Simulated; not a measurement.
# Pb3S2: one candidate structure, part 3 of 3

Where does Pb3S2 go from the start given, Ni3S2 type (R32, No. 155)?

DFT PBE, scalar-relativistic, plane waves, PAW.

## 4. Relaxing cell and atoms

Input file input.yaml:

```yaml
crystal:
  lattice:
    - [3.9109836551, 2.2580074661, 3.260196053]
    - [-3.9109836551, 2.2580074661, 3.260196053]
    - [0.0, -4.5160149322, 3.260196053]
  atoms:
    - { symbol: Pb, position: [0.5, 0.1833922398, 0.8166077602] }
    - { symbol: Pb, position: [0.8166077602, 0.5, 0.1833922398] }
    - { symbol: Pb, position: [0.1833922398, 0.8166077602, 0.5] }
    - { symbol: S, position: [0.2416806103, 0.2416806103, 0.2416806103] }
    - { symbol: S, position: [0.7583193897, 0.7583193897, 0.7583193897] }
basis:
  ecutwfc: 420
kpoints:
  mp_grid: { grid: [6, 6, 6] }
hamiltonian:
  xc: pbe
scf:
  occupations: { method: gaussian, width: 0.1 }
output:
  forces: true
  stress: true
  eigenvalues: true
relax:
  adjacent_minimum: "off"
  f_tol: 0.01
  max_steps: 80
  cell: { stress_tol: 0.05 }
```

The run is started by

```bash
> dft run input.yaml --threads 1 --pin off --max-ram 2560MiB --backend cpu --events-out ev --progress --plain --runs-dir out
```

What it wrote:

```text
Warning: RAYON_NUM_THREADS=1 ignored (pool sized by the plan → 1); use --threads N
Engine: dft, aarch64-unknown-linux-gnu
Pseudopotentials: kind: paw
Pseudopotential: Pb, paw, valence charge 14, recommended cutoff 420 eV (normal), Pb.paw
Pseudopotential: S, paw, valence charge 6, recommended cutoff 420 eV (normal), S.paw
Functional definition: PBE
  parameter kappa = 0.804
  parameter beta = 0.06672455060314922
  exchange = pbe_x(kappa = kappa, mu = beta*pi^2/3)
  correlation = pbe_c(beta = beta)
Crystal: 5 atoms, lattice volume = 172.745 Å³
Basis set: ecut = 420 eV, 3359 PW (Γ), exchange–correlation on 80×80×80 points (8 copies of the dense FFT grid, shifted against one another)
Bands: 33, of which v1, the nominal top of the filled ones, is band 27 counted from 1 (26 counted from 0)
Symmetry: 6 space group operations
Space group: R32 (ITA 155), of the structure as read, at distance tolerance 5.6e-5 Å
k-points: 32 of 216 (time reversal used)
Non-local potential: Pb, projectors of the file, l = 0: 2, l = 1: 2, l = 2: 2, l = 3: 2
Non-local potential: S, projectors of the file, l = 0: 2, l = 1: 2, l = 2: 2
PAW form: soft (Blöchl's): semilocal exchange-correlation on the pseudo side does not see the compensation charge
PAW one-centre angular grid: Pb, 590 points (default); XC on 64 Gauss nodes
PAW one-centre angular grid: S, 110 points (default); XC on 64 Gauss nodes
Initial density: superposition of atomic densities (neutral atoms: chi_scale 0, normalization atom), corrected by the library's trained network
Initial wavefunctions: pseudopotential atomic-orbital guess
Functional: x = pbe(κ = 0.804, μ = 0.2195149727645171), c = pbe(β = 0.06672455060314922)
SCF iter   1: F=—  HF=-37523.984238 eV  |F-HF|=—  |Δ(HF+E_count)|=         —  Δρ=3.25e-3  dr2=3.18e-2  ethr=1.77e-3  ⟨swp⟩=7.6  Hψ=5043  notcnv=0
preconditioner: auto → Resta (q_TF=auto, 2.248 Å⁻¹)  ε∞=3.2  [insulator: Δε(μ)=0.179 eV  Ē_g=14.125 eV  σ=0.100 eV  W_gap=0.79  n_scr=26 (ndim 8)  ℏωp=20.8 eV  f_vac=0.066  D(μ)=0.76/eV (n_scr^D=0)  ε∞_Penn≈3.2]
SCF iter   2: F=—  HF=-37523.978666 eV  |F-HF|=—  |Δ(HF+E_count)|=   5.57e-3  Δρ=1.68e-3  dr2=8.53e-3  ethr=5.88e-5  ⟨swp⟩=1.8  Hψ=1510  notcnv=0
SCF iter   3: F=—  HF=-37523.977888 eV  |F-HF|=—  |Δ(HF+E_count)|=   7.77e-4  Δρ=5.38e-4  dr2=1.19e-3  ethr=1.58e-5  ⟨swp⟩=2.5  Hψ=1594  notcnv=0
SCF iter   4: F=—  HF=-37523.977977 eV  |F-HF|=—  |Δ(HF+E_count)|=   8.90e-5  Δρ=1.66e-4  dr2=7.98e-5  ethr=2.21e-6  ⟨swp⟩=2.0  Hψ=1354  notcnv=0
SCF iter   5: F=—  HF=-37523.977968 eV  |F-HF|=—  |Δ(HF+E_count)|=   9.70e-6  Δρ=5.58e-5  dr2=9.72e-6  ethr=1.48e-7  ⟨swp⟩=3.0  Hψ=1916  notcnv=0
SCF iter   6: F=—  HF=-37523.977976 eV  |F-HF|=—  |Δ(HF+E_count)|=   7.93e-6  Δρ=1.38e-5  dr2=5.61e-7  ethr=1.80e-8  ⟨swp⟩=3.0  Hψ=1913  notcnv=0
SCF iter   7: F=-37523.977977 eV  HF=-37523.977977 eV  |F-HF|=9.07e-8  |Δ(HF+E_count)|=   1.75e-6  Δρ=3.90e-6  dr2=3.69e-8  ethr=1.85e-10  ⟨swp⟩=10.2  Hψ=5534  notcnv=0
SCF 1 converged in 7 iterations: F = -37523.977977 eV  dr2 = 3.69e-8
relax step   1: F+E_penalty+E_count = -37523.97797749 eV  Δ(F+E_penalty+E_count) = +0.000e0 eV  max|allowed force component| = 4.953e-2 eV/Å  Δτ_max = 0.0000 Å  P = +0.084 GPa  Ω = 172.745 Å³  (7 SCF iters, dr2 threshold 1.00e-7 eV, accepted)
Crystal: 5 atoms, lattice volume = 175.039 Å³
Basis set: ecut = 420 eV, 3413 PW (Γ), exchange–correlation on 80×80×80 points (8 copies of the dense FFT grid, shifted against one another)
Initial density: handed on by an earlier stage of this run
Initial wavefunctions: those handed on with the density
iter 1 solved again at ethr=3.60e-6 eV; its pass at ethr=3.10e-3 eV (dr2=1.94e-3 eV) is discarded
SCF iter   1: F=—  HF=-37523.983094 eV  |F-HF|=—  |Δ(HF+E_count)|=         —  Δρ=1.13e-3  dr2=1.86e-3  ethr=3.60e-6  ⟨swp⟩=2.1  Hψ=6235  notcnv=0
preconditioner: auto → Resta (q_TF=auto, 2.243 Å⁻¹)  ε∞=3.1  [insulator: Δε(μ)=0.179 eV  Ē_g=14.122 eV  σ=0.100 eV  W_gap=0.79  n_scr=26 (ndim 8)  ℏωp=20.6 eV  f_vac=0.090  D(μ)=0.47/eV (n_scr^D=0)  ε∞_Penn≈3.1]
SCF iter   2: F=—  HF=-37523.983060 eV  |F-HF|=—  |Δ(HF+E_count)|=   3.37e-5  Δρ=6.02e-4  dr2=4.99e-4  ethr=3.45e-6  ⟨swp⟩=2.0  Hψ=1753  notcnv=0
SCF iter   3: F=—  HF=-37523.983168 eV  |F-HF|=—  |Δ(HF+E_count)|=   1.08e-4  Δρ=1.09e-4  dr2=2.22e-5  ethr=9.23e-7  ⟨swp⟩=2.0  Hψ=1284  notcnv=0
SCF iter   4: F=—  HF=-37523.983068 eV  |F-HF|=—  |Δ(HF+E_count)|=   1.00e-4  Δρ=2.59e-5  dr2=2.06e-6  ethr=4.11e-8  ⟨swp⟩=3.0  Hψ=1950  notcnv=0
SCF iter   5: F=—  HF=-37523.983070 eV  |F-HF|=—  |Δ(HF+E_count)|=   2.31e-6  Δρ=1.46e-5  dr2=8.02e-7  ethr=3.81e-9  ⟨swp⟩=2.0  Hψ=1443  notcnv=0
SCF iter   6: F=-37523.983070 eV  HF=-37523.983070 eV  |F-HF|=2.69e-8  |Δ(HF+E_count)|=   2.11e-8  Δρ=2.91e-6  dr2=1.38e-8  ethr=2.84e-10  ⟨swp⟩=4.1  Hψ=4767  notcnv=0
SCF 2 converged in 6 iterations: F = -37523.983070 eV  dr2 = 1.38e-8
relax step   2: F+E_penalty+E_count = -37523.98307020 eV  Δ(F+E_penalty+E_count) = -5.093e-3 eV  max|allowed force component| = 1.894e-2 eV/Å  Δτ_max = 0.0469 Å  P = +0.053 GPa  Ω = 175.039 Å³  energy of the carried Pulay correction = -1.945e-4 eV  (6 SCF iters, dr2 threshold 1.53e-7 eV, accepted)
Crystal: 5 atoms, lattice volume = 174.922 Å³
iter 1 solved again at ethr=4.03e-8 eV; its pass at ethr=3.10e-3 eV (dr2=2.18e-5 eV) is discarded
SCF iter   1: F=—  HF=-37523.983397 eV  |F-HF|=—  |Δ(HF+E_count)|=         —  Δρ=1.14e-4  dr2=2.31e-5  ethr=4.03e-8  ⟨swp⟩=3.0  Hψ=5892  notcnv=0
preconditioner: auto → Resta (q_TF=auto, 2.243 Å⁻¹)  ε∞=3.1  [insulator: Δε(μ)=0.191 eV  Ē_g=14.110 eV  σ=0.100 eV  W_gap=0.82  n_scr=26 (ndim 8)  ℏωp=20.6 eV  f_vac=0.088  D(μ)=0.47/eV (n_scr^D=0)  ε∞_Penn≈3.1]
SCF iter   2: F=—  HF=-37523.983299 eV  |F-HF|=—  |Δ(HF+E_count)|=   9.80e-5  Δρ=6.47e-5  dr2=6.85e-6  ethr=4.03e-8  ⟨swp⟩=2.0  Hψ=1370  notcnv=0
SCF iter   3: F=—  HF=-37523.983299 eV  |F-HF|=—  |Δ(HF+E_count)|=   4.70e-7  Δρ=1.07e-5  dr2=2.74e-7  ethr=1.27e-8  ⟨swp⟩=2.0  Hψ=1351  notcnv=0
SCF iter   4: F=—  HF=-37523.983299 eV  |F-HF|=—  |Δ(HF+E_count)|=   7.64e-8  Δρ=3.47e-6  dr2=3.27e-8  ethr=5.07e-10  ⟨swp⟩=2.0  Hψ=1925  notcnv=0
SCF iter   5: F=-37523.983299 eV  HF=-37523.983299 eV  |F-HF|=1.49e-9  |Δ(HF+E_count)|=   2.87e-8  Δρ=1.46e-6  dr2=5.37e-9  ethr=4.15e-11  ⟨swp⟩=5.5  Hψ=3944  notcnv=0
SCF 3 converged in 5 iterations: F = -37523.983299 eV  dr2 = 5.37e-9
relax step   3: F+E_penalty+E_count = -37523.98329913 eV  Δ(F+E_penalty+E_count) = -2.289e-4 eV  max|allowed force component| = 8.520e-3 eV/Å  Δτ_max = 0.0044 Å  P = +0.022 GPa  Ω = 174.922 Å³  energy of the carried Pulay correction = -1.846e-4 eV  (5 SCF iters, dr2 threshold 2.24e-8 eV, accepted)
Initial wavefunctions: pseudopotential atomic-orbital guess (no wavefunctions were taken with the density)
iter 1 solved again at ethr=1.41e-7 eV; its pass at ethr=3.10e-3 eV (dr2=7.60e-5 eV) is discarded
SCF iter   1: F=—  HF=-37523.983572 eV  |F-HF|=—  |Δ(HF+E_count)|=         —  Δρ=2.10e-5  dr2=9.43e-8  ethr=1.41e-7  ⟨swp⟩=3.3  Hψ=8129  notcnv=0
preconditioner: auto → Resta (q_TF=auto, 2.243 Å⁻¹)  ε∞=3.1  [insulator: Δε(μ)=0.191 eV  Ē_g=14.111 eV  σ=0.100 eV  W_gap=0.82  n_scr=26 (ndim 8)  ℏωp=20.6 eV  f_vac=0.088  D(μ)=0.48/eV (n_scr^D=0)  ε∞_Penn≈3.1]
SCF iter   2: F=—  HF=-37523.983488 eV  |F-HF|=—  |Δ(HF+E_count)|=   8.42e-5  Δρ=1.06e-5  dr2=2.26e-8  ethr=1.75e-10  ⟨swp⟩=2.7  Hψ=2008  notcnv=0
SCF iter   3: F=—  HF=-37523.983491 eV  |F-HF|=—  |Δ(HF+E_count)|=   3.65e-6  Δρ=1.24e-6  dr2=1.30e-9  ethr=4.18e-11  ⟨swp⟩=3.0  Hψ=1959  notcnv=0
SCF iter   4: F=—  HF=-37523.983491 eV  |F-HF|=—  |Δ(HF+E_count)|=   3.04e-8  Δρ=3.44e-7  dr2=2.81e-10  ethr=2.41e-12  ⟨swp⟩=2.0  Hψ=1440  notcnv=0
SCF iter   5: F=-37523.983491 eV  HF=-37523.983491 eV  |F-HF|=1.96e-10  |Δ(HF+E_count)|=  3.78e-10  Δρ=9.15e-8  dr2=2.00e-11  ethr=1.00e-12  ⟨swp⟩=4.5  Hψ=4548  notcnv=0
SCF 4 converged in 5 iterations: F = -37523.983491 eV  dr2 = 2.00e-11
relax step   4: F+E_penalty+E_count = -37523.98349130 eV  Δ(F+E_penalty+E_count) = -1.922e-4 eV  max|allowed force component| = 8.525e-3 eV/Å  Δτ_max = 0.0000 Å  P = +0.022 GPa  Ω = 174.922 Å³  stress off target by 3.32e-2 GPa  SCF on the basis re-selected at this cell (its energy is not comparable with the rows above)  (5 SCF iters)
basis re-selected at this cell: Δ(F+E_penalty+E_count) = -1.922e-4 eV, ΔP = -0.000 GPa vs the last step (what re-selecting the basis moved, of the pressure what is left beyond the Pulay correction that the steps carried, after the strain that the cell walked since its last selection, with what the two solves' SCF thresholds leave and, on support functions, any second-order correction that the steps lacked; it is no measure of the basis error at this ecutwfc). This SCF's stress stands 3.32e-2 GPa from its target on what of the cell is left free (relax.cell.stress_tol is 5.00e-2 GPa) and its largest allowed force component is 8.52e-3 eV/Å (relax.f_tol is 1.00e-2 eV/Å): within both
SCF converged after 5 iterations
Free energy (F): -37523.983491 eV
Harris-Foulkes:  -37523.983491 eV  (|F-HF|=1.96e-10)
Internal energy: -37523.981116 eV  (E = F + TS)
E sigma→0 (E₀):  -37523.982304 eV
Entropy (-TS):   -0.002375 eV (-0.475 meV/atom)
Fermi energy:    6.268169 eV
--- Per-component energies (eV) ---
  E_band       = -311.424899
  E_kinetic    = 1074.301960
  E_local      = -4345.463557  (includes V_loc(G=0)·N_el)
  E_nonlocal   = 1106.652608
  E_hartree    = 1716.135361
  E_xc         = -854.359313
  E_vxc        = -568.899740  (∫ρ·V_xc dr)
  E_paw        = -32415.088514  (= ΣΔE_a)
  E_vpaw       = -1010.287127  (= ΣTr[D̂ρ^β])
  E_aug_tail   = 0.000145  (compensation charges beyond the density's cutoff)
  E_ewald      = -3806.159806
  E_smearing   = -0.002375  (= −TS)
  E_closure    = -0.000000  (closes the sum)
  Σ components = -37523.983491   (vs F -37523.983491, Δ=0.00e0)
--- Forces (eV/Å), atoms counted from 1 ---
  atom   1  Pb    -0.00212918     0.00368785     0.00000000
  atom   2  Pb    -0.00212918    -0.00368785     0.00000000
  atom   3  Pb     0.00425837    -0.00000000     0.00000000
  atom   4  S     -0.00000000    -0.00000000     0.00852476
  atom   5  S     -0.00000000     0.00000000    -0.00852476
  max |Σ_I F_I| component: 1.85e-16 eV/Å
--- Stress (GPa, compression-positive) ---
        0.033205       0.000000       0.000000
        0.000000       0.033205       0.000000
       -0.000000      -0.000000      -0.000111
  P = ⅓ Tr σ = 0.0221 GPa (0.221 kbar)
--- Band table (eV; the first three rows and the last of 32) ---
  k-point 0: bands = ["-11.1267", "-11.0136", "-10.9627", "-10.9627", "-10.9444", "-10.9192", "-10.9192", "-10.9163", "-10.9163", "-10.9136", "-10.8916", "-10.7800", "-10.7800", "-10.7553", "-10.7553", "-6.8989", "-5.9796", "-1.8940", "-1.8940", "-1.5727", "2.6886", "2.6886", "3.0810", "3.7839", "3.7839", "4.0359", "6.3603", "6.3603", "7.9798", "7.9798", "8.5261", "9.4005", "9.4005"]
  k-point 1: bands = ["-11.1127", "-11.0130", "-10.9720", "-10.9595", "-10.9446", "-10.9347", "-10.9237", "-10.9182", "-10.9150", "-10.8897", "-10.8780", "-10.8311", "-10.7847", "-10.7827", "-10.6969", "-6.8334", "-6.0259", "-2.2605", "-1.7221", "-1.4417", "2.4884", "2.8782", "3.0878", "3.6806", "3.9622", "4.1256", "5.6387", "7.2321", "7.8190", "8.0455", "8.4321", "8.7964", "9.3048"]
  k-point 2: bands = ["-11.0732", "-11.0104", "-10.9870", "-10.9570", "-10.9500", "-10.9439", "-10.9303", "-10.9253", "-10.9133", "-10.8961", "-10.8607", "-10.8513", "-10.8010", "-10.7982", "-10.6589", "-6.6544", "-6.1705", "-2.4627", "-1.9712", "-1.0925", "2.3231", "2.8989", "3.3156", "3.5702", "3.8247", "4.5239", "5.3188", "7.4065", "7.8216", "8.1606", "8.3318", "8.5672", "9.4201"]
  k-point 31: bands = ["-11.0015", "-11.0015", "-10.9944", "-10.9588", "-10.9588", "-10.9489", "-10.9367", "-10.9367", "-10.9125", "-10.9125", "-10.8430", "-10.8311", "-10.8235", "-10.8235", "-10.6795", "-6.2668", "-6.1008", "-2.9049", "-2.9049", "-0.7779", "2.0835", "2.0835", "2.3603", "4.9253", "4.9978", "4.9978", "6.0981", "7.2059", "8.1496", "8.1496", "8.5699", "9.6196", "9.6196"]
--- Relaxed structure (3 steps of the walk, 3 accepted, 1 SCFs on fresh bases) ---
  F+E_penalty+E_count = -37523.98349130 eV   max|allowed force component| = 8.525e-3 eV/Å   (the final SCF, on the basis selected at the relaxed cell)
  cell:  # Å, volume = 174.9221 Å³
    - [3.9436716728007997, 2.2768799018870434, 3.2467784548698004]
    - [-3.9436716728007997, 2.2768799018870434, 3.2467784548698004]
    - [1.7731169798600833e-18, -4.553759803774087, 3.2467784548698004]
  atoms:
    - { symbol: Pb, position: [0.4999999999999999, 0.17796209471514912, 0.822037905284851] }
    - { symbol: Pb, position: [0.8220379052848509, 0.5, 0.17796209471514907] }
    - { symbol: Pb, position: [0.17796209471514912, 0.8220379052848509, 0.5] }
    - { symbol: S, position: [0.24213965182233266, 0.24213965182233266, 0.24213965182233266] }
    - { symbol: S, position: [0.7578603481776672, 0.7578603481776672, 0.7578603481776672] }
```

Run time: 67 s. Hardware: 1 thread of Arm Neoverse V2, shared host; peak memory 0.44 GiB.

Relaxation path:

| step | E - E(step 1) (eV/cell) | largest force component (eV/Å) | pressure (GPa) | volume (Å³) |
| --- | --- | --- | --- | --- |
| 1 | 0.0000 | 0.0495 | 0.08 | 172.75 |
| 2 | -0.0051 | 0.0189 | 0.05 | 175.04 |
| 3 | -0.0053 | 0.0085 | 0.02 | 174.92 |
| 4 | -0.0055 | 0.0085 | 0.02 | 174.92 |

Step 1 is the start. Step 4 repeats the geometry before it on a plane-wave basis chosen anew for that cell, so its energy need not be comparable with the rows above.

Lengths and angles in the start's conventional setting:

|  | before | after | change |
| --- | --- | --- | --- |
| a (Å) | 7.822 | 7.887 | +0.8 % |
| b (Å) | 7.822 | 7.887 | +0.8 % |
| c (Å) | 9.781 | 9.740 | -0.4 % |
| volume (Å³/atom) | 34.55 | 34.98 | +1.3 % |
| shortest distance (Å) | 2.774 | 2.774 | 0.0 % |
| space group (0.01 Å) | R32 | R32 | same |

Forces and stress were held to the start's 6 operations: a distortion of lower symmetry was not tested.

## 5. Results

What follows sums up all 3 parts. Changes of volume or cell count from the first structure of part 1.

Formation energies count from the elements, computed with the same settings in runs not shown here.

```
                          quantity                                                                       value
               cell (conventional)  a = 7.887 Å, b = 7.887 Å, c = 9.740 Å, α = 90.00°, β = 90.00°, γ = 120.00°
                       space group                                                               R32 (No. 155)
                            volume                                                               34.98 Å³/atom
                   gap on the mesh                                                                none (metal)
formation energy from the elements                                                              -0.125 eV/atom
```

The space group stayed R32, and from the first guess the volume went from 25.33 to 34.98 Å³/atom. With -0.13 eV/atom it lies under the elements, which doesn't yet make it stable against other compounds of them. Spin-orbit coupling is left out for Pb.
